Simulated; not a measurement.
# Exchange and kinetic functionals tested on atomic densities: No, Xe, Cd, Si⁴⁺, Rg, Cs⁹⁺

Aim: take each self-consistent density and evaluate many functionals on it, against the exact exchange and kinetic energies of the same orbitals. Every spin shell is full or empty, so the densities are truly spherical.

Program: a radial shooting solver on a logarithmic mesh, Libxc functionals. Level of theory: non-relativistic Kohn-Sham, exchange-only LDA, spin-polarised, spherical densities, point nucleus; open shells are filled with parallel spins first. These are calculated values, not measurements, unless marked.

### Step 1. The system

* species: No ([Rn] 5f14 7s2), Xe ([Xe]), Cd ([Kr] 4d10 5s2), Si⁴⁺ ([Ne]), Rg ([Rn] 5f14 6d10 7s1), Cs⁹⁺ ([Kr] 4d10)

In the logs a row gives level, spin channel, occupation and eigenvalue; Etot, Ekin, Encl (electron-nucleus), Eh (Hartree) and Exc are energies, all in hartree; err is the last residual, it the number of iterations.

### Step 2. No, [Rn] 5f14 7s2

Settings of this run:

```text
Z 102
configuration [Rn] 5f14 7s2
relativity non-relativistic
functional lda,
spin polarised
nucleus point
```

Log:

```text
1s      1   1.0000       -4571.20656962
2s      1   1.0000        -809.26423936
2p      1   3.0000        -785.88888177
3s      1   1.0000        -210.50188364
3p      1   3.0000        -198.75732331
3d      1   5.0000        -176.73799929
4s      1   1.0000         -55.56175378
4p      1   3.0000         -49.93448872
4d      1   5.0000         -39.36552869
4f      1   7.0000         -24.54506569
5s      1   1.0000         -11.94078482
5p      1   3.0000          -9.61709831
5d      1   5.0000          -5.46991160
5f      1   7.0000          -0.53132280
6s      1   1.0000          -1.44498352
6p      1   3.0000          -0.82720155
7s      1   1.0000          -0.09988924
1s      2   1.0000       -4571.20656962
2s      2   1.0000        -809.26423936
2p      2   3.0000        -785.88888177
3s      2   1.0000        -210.50188364
3p      2   3.0000        -198.75732331
3d      2   5.0000        -176.73799929
4s      2   1.0000         -55.56175378
4p      2   3.0000         -49.93448872
4d      2   5.0000         -39.36552869
4f      2   7.0000         -24.54506569
5s      2   1.0000         -11.94078482
5p      2   3.0000          -9.61709831
5d      2   5.0000          -5.46991160
5f      2   7.0000          -0.53132280
6s      2   1.0000          -1.44498352
6p      2   3.0000          -0.82720155
7s      2   1.0000          -0.09988924
Etot -32772.26982882987
Ekin 32772.26982367321
Encl -77830.23683905801
Eh 12780.065141801555
Exc -494.36795524662557
err 1.0228503979461076e-08
it 14
```

The top filled level is 7s, -2.718 eV. Exact exchange of these orbitals: -511.504 hartree.

Radial moments (bohr):

```
level  occupation  energy (eV)     <r>  outermost maximum (interpolated)  90 % within  nodes
   4f          14      -667.91  0.2906                             0.240        0.443      0
   5s           2      -324.93  0.6426                             0.614        0.904      4
   5p           6      -261.69  0.6641                             0.627        0.942      3
   5d          10      -148.84  0.7214                             0.660         1.05      2
   6s           2      -39.320   1.488                              1.33         2.13      5
   6p           6      -22.509   1.697                              1.46         2.48      4
   5f          14      -14.458  0.9743                             0.757         1.54      1
   7s           2       -2.718   4.637                              3.87         6.90      6
```

The radial density on a logarithmic grid:

```
r (bohr)  4πr²ρ (e/bohr)
0.000492           2.116
0.000809           5.348
 0.00132           12.80
 0.00216           29.04
 0.00352           58.47
 0.00579           99.98
 0.00943           130.6
  0.0155           127.1
  0.0252           137.1
  0.0414           190.8
  0.0675           170.7
   0.111           192.5
   0.180           137.2
   0.296           137.9
   0.483           52.80
   0.793           44.68
    1.29           15.20
    2.12           3.882
    3.45          0.7150
    5.67          0.3106
    9.24         0.02595
```

### Step 3. Xe, [Xe]

Settings of this run:

```text
Z 54
configuration [Xe]
relativity non-relativistic
functional lda,
spin polarised
nucleus point
```

Log:

```text
1s      1   1.0000       -1208.58628618
2s      1   1.0000        -183.24633092
2p      1   3.0000        -172.51654306
3s      1   1.0000         -37.34639309
3p      1   3.0000         -32.79748357
3d      1   5.0000         -24.30776496
4s      1   1.0000          -6.61933083
4p      1   3.0000          -5.00527765
4d      1   5.0000          -2.22966826
5s      1   1.0000          -0.62535247
5p      1   3.0000          -0.26568995
1s      2   1.0000       -1208.58628618
2s      2   1.0000        -183.24633092
2p      2   3.0000        -172.51654306
3s      2   1.0000         -37.34639309
3p      2   3.0000         -32.79748357
3d      2   5.0000         -24.30776496
4s      2   1.0000          -6.61933083
4p      2   3.0000          -5.00527765
4d      2   5.0000          -2.22966826
5s      2   1.0000          -0.62535247
5p      2   3.0000          -0.26568995
Etot -7223.657213266366
Ekin 7223.657212829756
Encl -17155.609118930624
Eh 2878.740946084773
Exc -170.44625325027002
err 7.3647299764703115e-09
it 13
```

Highest occupied level: 5p at -7.230 eV. Exact exchange of these orbitals: -178.876 hartree.

### Step 4. Cd, [Kr] 4d10 5s2

Settings of this run:

```text
Z 48
configuration [Kr] 4d10 5s2
relativity non-relativistic
functional lda,
spin polarised
nucleus point
```

Log:

```text
1s      1   1.0000        -941.38101971
2s      1   1.0000        -136.75925252
2p      1   3.0000        -127.55995174
3s      1   1.0000         -25.31796357
3p      1   3.0000         -21.57525935
3d      1   5.0000         -14.62254120
4s      1   1.0000          -3.54347092
4p      1   3.0000          -2.34306544
4d      1   5.0000          -0.42072357
5s      1   1.0000          -0.16782502
1s      2   1.0000        -941.38101971
2s      2   1.0000        -136.75925252
2p      2   3.0000        -127.55995174
3s      2   1.0000         -25.31796357
3p      2   3.0000         -21.57525935
3d      2   5.0000         -14.62254120
4s      2   1.0000          -3.54347092
4p      2   3.0000          -2.34306544
4d      2   5.0000          -0.42072357
5s      2   1.0000          -0.16782502
Etot -5457.821824872128
Ekin 5457.821824639229
Encl -13005.57988836023
Eh 2231.3025623767207
Exc -141.3663235278479
err 1.8194710932734864e-10
it 15
```

The top filled level is 5s, -4.567 eV. Exact exchange of these orbitals: -148.615 hartree.

### Step 5. Si⁴⁺, [Ne]

Settings of this run:

```text
Z 14
configuration [Ne]
relativity non-relativistic
functional lda,
spin polarised
nucleus point
```

Log:

```text
1s      1   1.0000         -67.10482422
2s      1   1.0000          -6.93530766
2p      1   3.0000          -5.37897220
1s      2   1.0000         -67.10482422
2s      2   1.0000          -6.93530766
2p      2   3.0000          -5.37897220
Etot -283.5316881484506
Ekin 283.53168813993204
Encl -658.5895616648816
Eh 109.00329404170917
Exc -17.47710866521027
err 1.1667849673556047e-09
it 14
```

Highest occupied level: 2p at -146.37 eV. Exact exchange of these orbitals: -19.1133 hartree.

### Step 6. Rg, [Rn] 5f14 6d10 7s1

Settings of this run:

```text
Z 111
configuration [Rn] 5f14 6d10 7s1
relativity non-relativistic
functional lda,
spin polarised
nucleus point
```

Log:

```text
1s      1   1.0000       -5448.89577393
2s      1   1.0000        -981.87354118
2p      1   3.0000        -956.01533832
3s      1   1.0000        -263.47599121
3p      1   3.0000        -250.24569347
3d      1   5.0000        -225.42845295
4s      1   1.0000         -73.64596403
4p      1   3.0000         -67.13192208
4d      1   5.0000         -54.85852354
4f      1   7.0000         -37.55045368
5s      1   1.0000         -17.57800938
5p      1   3.0000         -14.73969661
5d      1   5.0000          -9.57894536
5f      1   7.0000          -3.00018412
6s      1   1.0000          -2.58838661
6p      1   3.0000          -1.66831959
6d      1   5.0000          -0.28063143
7s      1   1.0000          -0.13044887
1s      2   1.0000       -5448.89555571
2s      2   1.0000        -981.87361400
2p      2   3.0000        -956.01537950
3s      2   1.0000        -263.47597040
3p      2   3.0000        -250.24566625
3d      2   5.0000        -225.42846869
4s      2   1.0000         -73.64591816
4p      2   3.0000         -67.13188192
4d      2   5.0000         -54.85850820
4f      2   7.0000         -37.55044250
5s      2   1.0000         -17.57794825
5p      2   3.0000         -14.73962389
5d      2   5.0000          -9.57885989
5f      2   7.0000          -3.00014945
6s      2   1.0000          -2.58887794
6p      2   3.0000          -1.66816612
6d      2   5.0000          -0.27286607
7s      2   0.0000          -0.09159730
Etot -40056.96043931242
Ekin 40056.96043214423
Encl -95008.4326516855
Eh 15461.905838352804
Exc -567.3940581239456
err 1.7874209158554128e-08
it 14
```

The top filled level is 7s up, -3.550 eV. Exact exchange of these orbitals: -586.687 hartree.

### Step 7. Cs⁹⁺, [Kr] 4d10

Settings of this run:

```text
Z 55
configuration [Kr] 4d10
relativity non-relativistic
functional lda,
spin polarised
nucleus point
```

Log:

```text
1s      1   1.0000       -1261.37116065
2s      1   1.0000        -196.56342846
2p      1   3.0000        -185.58428160
3s      1   1.0000         -44.39875302
3p      1   3.0000         -39.71584565
3d      1   5.0000         -30.97113955
4s      1   1.0000         -11.89961660
4p      1   3.0000         -10.20289662
4d      1   5.0000          -7.24770850
1s      2   1.0000       -1261.37116065
2s      2   1.0000        -196.56342846
2p      2   3.0000        -185.58428160
3s      2   1.0000         -44.39875302
3p      2   3.0000         -39.71584565
3d      2   5.0000         -30.97113955
4s      2   1.0000         -11.89961660
4p      2   3.0000         -10.20289662
4d      2   5.0000          -7.24770850
Etot -7525.725097843227
Ekin 7525.725097423766
Encl -17638.950028918563
Eh 2759.3289178360055
Exc -171.82908418443387
err 7.78246309495754e-09
it 14
```

4d is the highest filled level (-197.22 eV). Exact exchange of these orbitals: -180.511 hartree.

### Step 8. All runs together

```csv
error in magnitude (%),No,Xe,Cd,Si⁴⁺,Rg,Cs⁹⁺
"exchange, LDA",-3.35,-4.71,-4.88,-8.56,-3.29,-4.81
"exchange, RPBE",-0.19,-0.26,-0.18,-0.02,-0.26,-0.30
"exchange, PW86",-0.42,-0.24,-0.12,+0.42,-0.51,-0.32
"exchange, OPTX",+2.23,+1.29,+1.23,-0.02,+2.25,+1.30
"exchange, B86b",+0.03,-0.02,+0.05,-0.03,-0.05,-0.09
"exchange, APBE",+0.24,+0.28,+0.37,+0.48,+0.16,+0.21
"exchange, TPSS",-0.44,-0.33,-0.22,+0.23,-0.52,-0.37
"exchange, revTPSS",-0.84,-0.94,-0.87,-0.39,-0.89,-0.97
"exchange, MS2",-0.64,-0.62,-0.53,+0.12,-0.70,-0.66
"kinetic, Thomas-Fermi",-4.26,-5.19,-5.35,-7.52,-4.14,-5.17
"kinetic, TF + vW/9",-0.64,-0.69,-0.68,-0.39,-0.62,-0.68
"kinetic, TF + vW/5",+2.26,+2.91,+3.06,+5.30,+2.19,+2.91
"kinetic, APBEK",+0.05,+0.10,+0.13,+0.35,+0.05,+0.10
"kinetic, revAPBEK",+0.17,+0.27,+0.31,+0.75,+0.17,+0.27
"kinetic, Pearson",-0.76,-0.91,-0.93,-1.68,-0.74,-0.92
"kinetic, LKT",+14.52,+18.58,+19.46,+33.02,+14.07,+18.57
"kinetic, PG1",+11.29,+14.57,+15.29,+26.99,+10.93,+14.58
"kinetic, DePristo-Kress",-0.20,-0.12,-0.09,+0.20,-0.20,-0.12
```

In words: Negative means that the magnitude is too small. For exchange the mean absolute error is least for B86b (0.04 %) and largest for LDA (4.93 %). Among the orbital-free kinetic functionals APBEK (0.13 %) does best and LKT (19.70 %) worst. The functionals are evaluated on one density each, not self-consistently.

Cost: 6 timed runs behind this took 0.08 to 0.33 s of wall time each (median 0.2 s), on one thread (processor not recorded).
